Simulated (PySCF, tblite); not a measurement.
# C₄H₁₀BrClSi₂: geometry, infrared bands and NMR shifts

What infrared bands and NMR shifts should C₄H₁₀BrClSi₂ (`C[C@@]1(Br)[SiH2]C[Si@@H]1CCl`) show?

Computed with tblite 0.8.0 and PySCF 2.14.0, with density-fitted response routines of our own, on a single molecule in the gas phase. Atoms count from 0, in the outputs and in this text.

### 1 Starting geometry

18 atoms, charge 0, multiplicity 1; geometry from: force field or distance geometry start.

Bonds of the start (Å): C0–C1 1.48, C1–Br2 1.95, C1–Si3 1.87, Si3–C4 1.88, C4–Si5 1.88, Si5–C6 1.85, C6–Cl7 1.77, Si5–C1 1.88, C0–H8 1.12, C0–H9 1.13, C0–H10 1.10, Si3–H11 1.48, Si3–H12 1.48, C4–H13 1.10, C4–H14 1.10, Si5–H15 1.45, C6–H16 1.11, C6–H17 1.11.

### 2 Geometry optimisation with GFN2-xTB

What the job is given:

```
{"job": {"kind": "relax", "xc": "GFN2-xTB", "basis": "xTB"}, "charge": 0, "multiplicity": 1}
C     -1.771600     1.076900    -0.742300
C     -0.886700     0.359600     0.202100
Br    -0.789200     1.086900     2.009600
Si    -1.149200    -1.490400     0.333800
C      0.694300    -1.569300     0.713300
Si     0.800800    -0.113900    -0.467200
C      2.149900     1.107600    -0.149900
Cl     3.190400     0.725600     1.229700
H     -1.254800     1.970100    -1.169000
H     -2.661500     1.502300    -0.183900
H     -2.180100     0.422300    -1.529200
H     -1.484900    -2.154500    -0.940200
H     -2.010000    -1.868900     1.474000
H      1.199100    -2.488100     0.369100
H      0.870000    -1.247200     1.749700
H      0.792800    -0.601700    -1.829300
H      2.760500     1.173400    -1.080100
H      1.721200     2.115600    -0.001800
```

Launch:

```console
OMP_NUM_THREADS=1 python probes_run.py task.json out
```

This one command runs all jobs of the session in turn.

Log:

```text
step      E/eV     max force
  0    -698.72193    2.584
  1    -698.97664    1.135
  2    -699.10265    0.851
  3    -699.18497    0.847
  4    -699.26736    0.568
  5    -699.30573    0.506
  6    -699.34073    0.382
  7    -699.36260    0.390
  8    -699.37792    0.284
  9    -699.38841    0.280
 10    -699.39775    0.288
 11    -699.40707    0.294
 12    -699.41536    0.230
 13    -699.42168    0.176
 14    -699.42753    0.216
 15    -699.43408    0.248
 16    -699.44053    0.202
 17    -699.44575    0.162
 18    -699.45015    0.166
 19    -699.45535    0.178
 20    -699.46218    0.217
 21    -699.46898    0.218
 22    -699.47400    0.172
 23    -699.47835    0.151
 24    -699.48359    0.184
 25    -699.49029    0.223
 26    -699.49720    0.229
 27    -699.50258    0.179
 28    -699.50661    0.148
 29    -699.51069    0.169
 30    -699.51624    0.191
 31    -699.52255    0.199
 32    -699.52730    0.155
 33    -699.53048    0.125
 34    -699.53368    0.148
 35    -699.53630    0.170
 36    -699.53895    0.132
 37    -699.54054    0.073
 38    -699.54146    0.066
 39    -699.54214    0.068
 40    -699.54357    0.120
 41    -699.54535    0.148
 42    -699.54753    0.135
 43    -699.54936    0.101
 44    -699.55081    0.082
 45    -699.55203    0.104
 46    -699.55312    0.105
 47    -699.55390    0.066
 48    -699.55444    0.055
 49    -699.55494    0.053
 50    -699.55559    0.083
 51    -699.55644    0.102
 52    -699.55735    0.086
 53    -699.55811    0.049
 54    -699.55868    0.051
 55    -699.55925    0.059
 56    -699.55998    0.077
 57    -699.56094    0.089
 58    -699.56205    0.094
 59    -699.56311    0.096
 60    -699.56410    0.083
 61    -699.56514    0.062
 62    -699.56626    0.076
 63    -699.56742    0.091
 64    -699.56857    0.082
 65    -699.56964    0.063
 66    -699.57052    0.074
 67    -699.57106    0.069
 68    -699.57196    0.075
 69    -699.57310    0.103
 70    -699.57401    0.079
 71    -699.57473    0.050
 72    -699.57525    0.047
 73    -699.57581    0.058
 74    -699.57645    0.079
 75    -699.57719    0.072
 76    -699.57790    0.057
 77    -699.57846    0.056
 78    -699.57892    0.062
 79    -699.57949    0.072
 80    -699.58018    0.063
 81    -699.58139    0.055
 82    -699.58205    0.069
 83    -699.58337    0.090
 84    -699.58455    0.082
 85    -699.58576    0.069
 86    -699.58659    0.068
 87    -699.58713    0.102
 88    -699.58758    0.090
 89    -699.58828    0.065
 90    -699.58896    0.061
 91    -699.58954    0.068
 92    -699.59065    0.078
 93    -699.59277    0.105
 94    -699.59611    0.156
 95    -699.59922    0.329
 96    -699.60131    0.351
 97    -699.56733    0.864
 98    -699.60834    0.156
 99    -699.61040    0.201
100    -699.61385    0.172
101    -699.61599    0.081
102    -699.61870    0.177
103    -699.62066    0.101
104    -699.62182    0.082
105    -699.62324    0.085
106    -699.62456    0.076
107    -699.62580    0.086
108    -699.62650    0.129
109    -699.62754    0.136
110    -699.62871    0.078
111    -699.62959    0.049
112    -699.63115    0.069
113    -699.63222    0.073
114    -699.63287    0.063
115    -699.63352    0.055
116    -699.63422    0.051
117    -699.63512    0.067
118    -699.63577    0.061
119    -699.63642    0.063
120    -699.63707    0.062
121    -699.63783    0.056
122    -699.63873    0.076
123    -699.63969    0.090
124    -699.64114    0.096
125    -699.64260    0.078
126    -699.64369    0.063
127    -699.64420    0.120
128    -699.64537    0.083
129    -699.64662    0.070
130    -699.64840    0.067
131    -699.65004    0.079
132    -699.65177    0.063
133    -699.65291    0.062
134    -699.65334    0.118
135    -699.65403    0.056
136    -699.65451    0.046
137    -699.65530    0.044
138    -699.65586    0.056
139    -699.65657    0.074
140    -699.65732    0.063
141    -699.65813    0.067
142    -699.65881    0.067
143    -699.65930    0.042
144    -699.65970    0.045
145    -699.66003    0.034
146    -699.66041    0.042
147    -699.66077    0.045
148    -699.66124    0.039
149    -699.66169    0.040
150    -699.66203    0.039
151    -699.66223    0.031
152    -699.66239    0.036
153    -699.66255    0.030
154    -699.66271    0.026
155    -699.66288    0.028
156    -699.66305    0.031
157    -699.66321    0.028
158    -699.66335    0.018
159    -699.66346    0.020
160    -699.66353    0.021
161    -699.66360    0.020
162    -699.66369    0.019
163    -699.66382    0.025
164    -699.66398    0.033
165    -699.66416    0.033
166    -699.66432    0.023
167    -699.66442    0.016
168    -699.66448    0.014
169    -699.66451    0.012
170    -699.66453    0.011
171    -699.66456    0.011
172    -699.66459    0.014
173    -699.66463    0.017
174    -699.66466    0.014
175    -699.66468    0.008
```

The steps of the relaxation: (not every step is listed)

| step | energy from step 0 (eV) | largest force (eV/Å) |
| --- | --- | --- |
| 0 | 0.0000 | 2.5837 |
| 1 | -0.2547 | 1.1351 |
| 2 | -0.3807 | 0.8508 |
| 3 | -0.4630 | 0.8474 |
| 4 | -0.5454 | 0.5684 |
| 5 | -0.5838 | 0.5065 |
| 6 | -0.6188 | 0.3815 |
| 7 | -0.6407 | 0.3905 |
| 8 | -0.6560 | 0.2838 |
| 24 | -0.7617 | 0.1840 |
| 40 | -0.8216 | 0.1202 |
| 56 | -0.8380 | 0.0770 |
| 72 | -0.8533 | 0.0471 |
| 88 | -0.8656 | 0.0900 |
| 104 | -0.8999 | 0.0824 |
| 120 | -0.9151 | 0.0623 |
| 136 | -0.9326 | 0.0459 |
| 152 | -0.9405 | 0.0362 |
| 168 | -0.9425 | 0.0139 |
| 170 | -0.9426 | 0.0114 |
| 171 | -0.9426 | 0.0106 |
| 172 | -0.9427 | 0.0140 |
| 173 | -0.9427 | 0.0173 |
| 174 | -0.9427 | 0.0139 |
| 175 | -0.9427 | 0.0081 |

Distances of close pairs at the start and the end, largest changes first:

| bond | before (Å) | after (Å) | change (Å) |
| --- | --- | --- | --- |
| C1–Si3 | 1.873 | 1.941 | +0.068 |
| C1–Si5 | 1.876 | 1.940 | +0.064 |
| Si5–C6 | 1.847 | 1.905 | +0.057 |
| C1–Br2 | 1.951 | 2.002 | +0.051 |
| C0–H9 | 1.133 | 1.090 | -0.043 |
| C4–Si5 | 1.877 | 1.916 | +0.039 |
| Si3–C4 | 1.884 | 1.921 | +0.037 |
| C0–C1 | 1.480 | 1.513 | +0.034 |

The next job starts from the end point, and lists it.

### 3 Vibrational analysis with GFN2-xTB

What the job is given:

```
{"job": {"kind": "ir", "xc": "GFN2-xTB", "basis": "xTB"}, "charge": 0, "multiplicity": 1}
C     -1.867208     0.755644    -1.163797
C     -0.914536     0.475586    -0.021723
Br    -0.999653     2.040030     1.224652
Si    -1.157923    -1.202804     0.922335
C      0.577374    -1.688232     0.257676
Si     0.909220     0.033814    -0.514143
C      2.190341     1.050907     0.461772
Cl     3.802334     0.361100     0.130497
H     -1.584199     1.657134    -1.706929
H     -2.889676     0.879917    -0.807199
H     -1.845687    -0.084097    -1.857687
H     -2.281335    -1.974573     0.393803
H     -1.242047    -1.038964     2.369739
H      0.550033    -2.490596    -0.473701
H      1.290054    -1.993738     1.018283
H      1.184913     0.125664    -1.948653
H      2.227328     2.096211     0.165374
H      2.041907     1.003314     1.538042
```

Log:

```text
mode    cm-1     km/mol
  1      25.7      0.26
  2      49.9      3.65
  3      62.5      2.57
  4     125.2      0.55
  5     154.5      0.87
  6     172.2      1.04
  7     200.2      1.89
  8     249.9      0.84
  9     251.8      1.12
 10     275.4      3.37
 11     337.9      7.70
 12     396.9      1.94
 13     441.5     27.76
 14     499.9     10.89
 15     535.0     19.16
 16     598.0     18.58
 17     609.5     68.04
 18     643.5     88.95
 19     673.7     56.09
 20     681.6     62.31
 21     705.2     85.58
 22     707.8     10.53
 23     725.2    171.56
 24     753.9    244.11
 25     761.8    253.31
 26     801.4    105.24
 27     925.5      3.02
 28    1037.8     16.30
 29    1081.0     48.42
 30    1086.4     25.66
 31    1090.7      8.26
 32    1140.6      5.48
 33    1188.3      2.14
 34    1412.1      9.45
 35    1422.3      6.04
 36    1450.3      5.95
 37    1491.8      3.99
 38    1501.6      3.81
 39    2266.7    227.58
 40    2277.9    403.60
 41    2307.0    226.17
 42    2995.5      7.46
 43    2997.9     21.13
 44    2999.4      4.17
 45    3003.3     37.29
 46    3011.9      2.97
 47    3017.9     21.03
 48    3027.0      4.50
```

The strongest bands and the atoms that carry them (share of the mass-weighted mode):

| cm⁻¹ | km/mol | atoms |
| --- | --- | --- |
| 644 | 89.0 | C6 29 %, H15 19 %, C4 15 %, H16 10 % |
| 725 | 171.6 | C1 19 %, H17 11 %, C6 10 %, H16 10 % |
| 754 | 244.1 | H12 27 %, H11 26 %, C6 11 % |
| 762 | 253.3 | C6 24 %, H12 20 %, H11 16 % |
| 801 | 105.2 | Si5 29 %, C4 22 %, C6 19 % |
| 2267 | 227.6 | H15 94 % |
| 2278 | 403.6 | H11 92 % |
| 2307 | 226.2 | H12 94 % |

### 4 NMR shieldings: PBE0/pcSseg-1

Same as in step 3 but for these lines:

```diff
@@ -1,2 +1,2 @@
-{"job": {"kind": "ir", "xc": "GFN2-xTB", "basis": "xTB"}, "charge": 0, "multiplicity": 1}
+{"job": {"kind": "nmr", "xc": "PBE0", "basis": "pcSseg-1"}, "charge": 0, "multiplicity": 1}
 C     -1.867208     0.755644    -1.163797
```

Level: GIAO PBE0/pcSseg-1 NMR shielding, non-relativistic, gas phase.

Log:

```text
coarse grid: 71912 points
cycle   1  E = -3770.5121706574  dE = -6.036e-01  |g| = 7.950e-01  |ddm| = 3.987e+00
cycle   2  E = -3770.5049186105  dE =  7.252e-03  |g| = 5.700e-01  |ddm| = 8.404e-01
cycle   3  E = -3770.5592651671  dE = -5.435e-02  |g| = 1.880e-01  |ddm| = 6.269e-01
cycle   4  E = -3770.5681825893  dE = -8.917e-03  |g| = 4.498e-02  |ddm| = 2.288e-01
cycle   5  E = -3770.5686591562  dE = -4.766e-04  |g| = 1.727e-02  |ddm| = 6.379e-02
cycle   6  E = -3770.5687291840  dE = -7.003e-05  |g| = 3.245e-03  |ddm| = 1.797e-02
cycle   7  E = -3770.5687316128  dE = -2.429e-06  |g| = 1.132e-03  |ddm| = 4.103e-03
final grid: 147224 points
cycle   8  E = -3770.5688408573  dE =  2.540e-07  |g| = 1.599e-03  |ddm| = 3.680e-03
cycle   9  E = -3770.5688399053  dE =  9.520e-07  |g| = 2.483e-03  |ddm| = 3.861e-03
cycle  10  E = -3770.5688415198  dE = -1.615e-06  |g| = 2.730e-04  |ddm| = 2.489e-03
cycle  11  E = -3770.5688415381  dE = -1.825e-08  |g| = 2.559e-05  |ddm| = 2.824e-04
cycle  12  E = -3770.5688415382  dE = -1.610e-10  |g| = 7.501e-06  |ddm| = 3.047e-05
converged SCF energy = -3770.5688415382

GIAO shielding tensors (ppm)
atom      isotropic    diamagn.    paramagn.     s11        s22        s33       span
  0 C      157.525     243.588     -86.063    146.155    149.270    177.151     30.996
  1 C      130.917     256.227    -125.310    109.950    120.835    161.966     52.016
  2 Br    2087.283    3123.613   -1036.331   1545.641   1824.040   2892.166   1346.525
  3 Si     360.062     880.912    -520.850    313.115    355.705    411.365     98.250
  4 C      193.431     258.338     -64.907    176.826    196.891    206.576     29.750
  5 Si     346.926     880.249    -533.324    328.174    340.012    372.591     44.417
  6 C      154.086     251.795     -97.709    131.843    138.978    191.436     59.593
  7 Cl     960.738    1144.451    -183.713    844.377    926.905   1110.932    266.555
  8 H       29.803      29.325       0.479     25.493     27.820     36.098     10.605
  9 H       29.704      29.172       0.533     25.342     27.399     36.373     11.031
 10 H       29.899      29.686       0.213     25.132     27.754     36.809     11.677
 11 H       26.870      29.927      -3.058     23.618     24.810     32.181      8.563
 12 H       26.750      29.874      -3.125     23.144     25.765     31.340      8.196
 13 H       31.039      30.551       0.488     26.482     27.547     39.088     12.605
 14 H       30.925      30.421       0.504     26.228     28.399     38.148     11.920
 15 H       26.865      29.584      -2.719     23.493     25.713     31.389      7.895
 16 H       28.255      29.646      -1.391     21.078     29.539     34.149     13.072
 17 H       28.263      30.698      -2.436     21.777     28.264     34.746     12.969
```

It took 71 s on 1 thread of Arm Neoverse V1, shared host; peak memory 1.1 GiB.

The references, computed at this level on geometries of the same kind, shield at (ppm): ¹H TMS 31.72, ¹³C TMS 186.9, ²⁹Si TMS 349.2, ³⁵Cl HCl 950, ⁷⁹Br HBr 2622. Their shielding less the atom's gives the shift. The references are single molecules in the gas phase. Atoms listed in one row are averaged.

| atoms | environment | σ (ppm) | δ (ppm) | δ scaled to CDCl3 |
| --- | --- | --- | --- | --- |
| C1 | fully substituted sp3 carbon bonded to Br and 2 Si | 130.9 | 56.0 | 37.9 |
| C6 | sp3 CH2 bonded to Cl and Si | 154.1 | 32.8 | 30.1 |
| C0 | methyl carbon | 157.5 | 29.4 | 26.8 |
| C4 | sp3 CH2 bonded to 2 Si | 193.4 | -6.5 | -8.3 |
| H12 | hydrogen on a silicon bonded to 2 C, in a 4-membered ring | 26.75 | 4.97 | – |
| H15 | hydrogen on a silicon bonded to 3 C, in a 4-membered ring | 26.87 | 4.85 | – |
| H11 | hydrogen on a silicon bonded to 2 C, in a 4-membered ring | 26.87 | 4.85 | – |
| H16 | hydrogen on an sp3 CH2 bonded to Cl and Si | 28.26 | 3.46 | 3.37 |
| H17 | hydrogen on an sp3 CH2 bonded to Cl and Si | 28.26 | 3.45 | 3.36 |
| H8, H9, H10 | hydrogen on a methyl carbon | 29.80 | 1.91 | 1.91 |
| H14 | hydrogen on an sp3 CH2 bonded to 2 Si | 30.93 | 0.79 | 0.85 |
| H13 | hydrogen on an sp3 CH2 bonded to 2 Si | 31.04 | 0.68 | 0.74 |
| Br2 | bromine bonded to C | 2087 | 535 | – |
| Si5 | silicon bonded to 3 C, H, in a 4-membered ring | 346.9 | 2.2 | – |
| Si3 | silicon bonded to 2 C, 2 H, in a 4-membered ring | 360.1 | -10.9 | – |
| Cl7 | chlorine bonded to C | 961 | -11 | – |

The scaled column applies a straight-line fit of computed shieldings to shifts measured in CDCl3, with any fitted terms for Cl, Br or S neighbours (root-mean-square error 0.16 ppm for H, 1.9 ppm for C).

Charges from the same density, by scheme (e):

| atoms | Mulliken | IAO | Hirshfeld | ESP fit |
| --- | --- | --- | --- | --- |
| C0 | -0.13 | -0.41 | -0.13 | -0.66 |
| C1 | -0.87 | -0.51 | -0.13 | -0.20 |
| Br2 | -0.14 | -0.11 | -0.05 | -0.14 |
| Si3 | 0.73 | 0.76 | 0.34 | 0.64 |
| C4 | -0.83 | -0.83 | -0.25 | -0.77 |
| Si5 | 0.97 | 0.91 | 0.35 | 0.67 |
| C6 | -0.50 | -0.53 | -0.13 | -0.50 |
| Cl7 | -0.17 | -0.10 | -0.07 | -0.13 |

Mayer bond orders: C0–C1 1.01, C1–Br2 0.98, C1–Si3 0.79, Si3–C4 0.91, C4–Si5 0.92, Si5–C6 0.87, C6–Cl7 0.95, Si5–C1 0.76.

Ring of atoms C1, Si3, C4, Si5: NICS(0) -1.3, NICS(1) -1.4, NICS(1)zz 4.2 ppm (means of both faces).

The fields below are evaluated on a grid from the run's orbitals.

Frontier orbitals at PBE0/pcSseg-1, with the share of their density that lies nearest to each atom:

| orbital | energy (eV) | lies on |
| --- | --- | --- |
| HOMO | -7.23 | Br2 45 %; C1 22 %; Si3, Si5 about 7 % each |
| LUMO | -0.86 | Br2 31 %; C1 25 %; Si3, Si5 about 7 % each |

ELF in a plane through or near 6 of the atoms.

Values, 10 rows by 14 columns:
```
0.00 0.00 0.00 0.00 0.00 0.00 0.00 0.00 0.00 0.00 0.00 0.00 0.00 0.00
0.00 0.00 0.00 0.00 0.00 0.02 0.03 0.01 0.00 0.01 0.00 0.00 0.00 0.00
0.00 0.00 0.00 0.00 0.06 0.98 0.72 0.28 0.15 0.94 0.94 0.01 0.00 0.00
0.00 0.00 0.13 0.17 0.01 0.91 0.40 0.88 0.40 1.00 1.00 0.07 0.00 0.00
0.00 0.19 0.79 0.88 0.12 0.40 0.89 0.30 0.28 0.19 0.06 0.00 0.00 0.00
0.00 0.45 0.84 0.34 0.57 0.63 0.74 0.86 0.47 0.34 0.20 0.02 0.00 0.00
0.00 0.36 0.83 0.58 0.44 0.67 0.24 0.56 0.63 0.24 0.90 0.31 0.00 0.00
0.00 0.00 0.08 0.01 0.61 0.10 0.01 0.01 0.95 0.96 0.13 0.02 0.00 0.00
0.00 0.00 0.00 0.00 0.00 0.00 0.00 0.00 0.62 0.70 0.01 0.00 0.00 0.00
0.00 0.00 0.00 0.00 0.00 0.00 0.00 0.00 0.00 0.00 0.00 0.00 0.00 0.00
```
The map spans 12.7 Å across and 9.7 Å up, centred on the molecule. Atoms in the plane (x, y in Å): C0 (2.0, -1.2), C4 (-0.4, 1.7), Si5 (-0.8, -0.2), Cl7 (-3.8, -0.2), H8 (1.7, -2.2), H14 (-1.3, 2.3).

On the surface of density 0.002 e/bohr³ the electrostatic potential runs from -0.69 V near Cl7 to 1.34 V near H10.

### 5 Outcome

| quantity | value |
| --- | --- |
| strongest single infrared mode (GFN2-xTB) | 2278 cm⁻¹, 404 km/mol |
| zero-point energy (GFN2-xTB) | 77.4 kcal/mol |
| ¹³C shifts against TMS (PBE0/pcSseg-1) | 56.0, 32.8, 29.4, -6.5 ppm |
| ¹H shifts against TMS (PBE0/pcSseg-1, means over atoms taken as alike) | 4.97, 4.85, 4.85, 3.46, 3.45, 1.91, 0.79, 0.68 ppm |
| ⁷⁹Br shifts against HBr (PBE0/pcSseg-1) | 535 ppm |
| ²⁹Si shifts against TMS (PBE0/pcSseg-1) | 2.2, -10.9 ppm |
| ³⁵Cl shifts against HCl (PBE0/pcSseg-1) | -11 ppm |
| surface potential, least and greatest | -0.69 V and 1.34 V |

**Reading.** Relaxing lowered the energy by 0.943 eV in 175 steps; the close pair that moved most is C1–Si3, from 1.873 to 1.941 Å. All 48 modes are real, so the xTB geometry is a minimum. The strongest single mode, at 2278 cm⁻¹, moves mainly H11. Unscaled tight-binding wavenumbers are off by several per cent, some by more. Its intensities can rank the bands wrongly. C1 stands next to heavy halogen, whose spin-orbit shielding this run leaves out, so the computed shift lies too far downfield, most of all for carbon beside Br or I. At PBE0/pcSseg-1: Shielding is most anisotropic at Br2 (span 1347 ppm, paramagnetic term -1036 ppm). At PBE0/pcSseg-1, counted by nearest atom on the grid, the HOMO lies on Br2 45 %; C1 22 %, the LUMO on Br2 31 %; C1 25 %. Spin-orbit coupling is left out, which matters for shieldings and couplings at and beside the heavy atoms.
